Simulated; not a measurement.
# NiSeS: the cost of one run

Computed with an electronic-structure code (DFT PBE+D3(BJ), scalar-relativistic, plane waves, PAW, unless a step's input says otherwise).

3 further runs of the same task are left out: 1 for a known fault of the program, 2 set aside as unsound or not needed.

**1. The starting structure**

The structure is trigonal, space group P3m1 (No. 156). Conventional cell: a = 3.071 Å, b = 3.071 Å, c = 32.000 Å, α = 90.00°, β = 90.00°, γ = 120.00°. Around Ni (site symmetry 3m) lie 3 S at 2.29 Å and 3 Se at 2.29 Å. S (site symmetry 3m) has 3 Ni at 2.29 Å as nearest neighbours. Around Se (site symmetry 3m) lie 3 Ni at 2.29 Å.

Structure file:

```cif
data_structure
_symmetry_space_group_name_H-M 'P 1'
_symmetry_Int_Tables_number 1
_cell_length_a 3.0714
_cell_length_b 3.0714
_cell_length_c 32.0000
_cell_angle_alpha 90.000
_cell_angle_beta 90.000
_cell_angle_gamma 120.000
_cell_volume 261.42
loop_
_atom_site_label
_atom_site_type_symbol
_atom_site_fract_x
_atom_site_fract_y
_atom_site_fract_z
_atom_site_occupancy
Ni1 Ni 0.00000 0.00000 0.50000 1
S1 S 0.33333 0.66667 0.54505 1
Se1 Se 0.33333 0.66667 0.45495 1
```

**6. The grid**

Atoms count from 1 in the order of the input.

The upper layer of a bilayer is slid over the lower one; relaxed at each slide: nothing; the origin of the map has Se6 above S2; the distance between the facing planes is held at 3.22 Å.

The axes are (1) slide of the upper layer along the first cell vector, from Se6 above S2: 6 values from 0.000 to 0.833, periodic; (2) slide of the upper layer along the second cell vector, from Se6 above S2: 6 values from 0.000 to 0.833, periodic.

Nothing else is relaxed. Points are written as (first, second).

The two vectors of the plane (Å): (3.406, 0.000, 0.000); (-1.703, 2.950, 0.000).

(The set-up runs are not shown.)

**7. The run at (0/6, 0/6) of the map's two axes**

The input, input.yaml:

```yaml
crystal:
  lattice:
    - [3.4062372608, 0.0, 0.0]
    - [-1.7031186304, 2.9498879992, 0.0]
    - [0.0, 0.0, 22.4904099925]
  atoms:
    - { symbol: Ni, position: [0.0, 0.0, 0.2622978869] }
    - { symbol: S, position: [0.3333333333, 0.6666666667, 0.3110305681] }
    - { symbol: Se, position: [0.3333333333, 0.6666666667, 0.2000852809] }
    - { symbol: Ni, position: [0.6666666667, 1.3333333333, 0.5164153084] }
    - { symbol: S, position: [0.3333333333, 0.6666666667, 0.5651479896] }
    - { symbol: Se, position: [0.3333333333, 0.6666666667, 0.4542027024] }
basis:
  ecutwfc: 420
kpoints:
  mp_grid: { grid: [12, 12, 1] }
hamiltonian:
  xc: pbe
  dispersion: d3bj
scf:
  occupations: { method: gaussian, width: 0.1 }
output:
  forces: true
  eigenvalues: true
efield:
  axis: 3
  dipole_correction: true
  ramp_width: 0.04
```

Run with:

```bash
$ dft run input.yaml --threads 1 --pin off --max-ram 3072MiB --backend cpu --events-out ev --progress --plain --runs-dir out
```

What time and memory should one allow on 1 thread of Intel Xeon 6975P-C (Granite Rapids), shared host?

About 9.1 s, with a peak of 0.55 GiB.
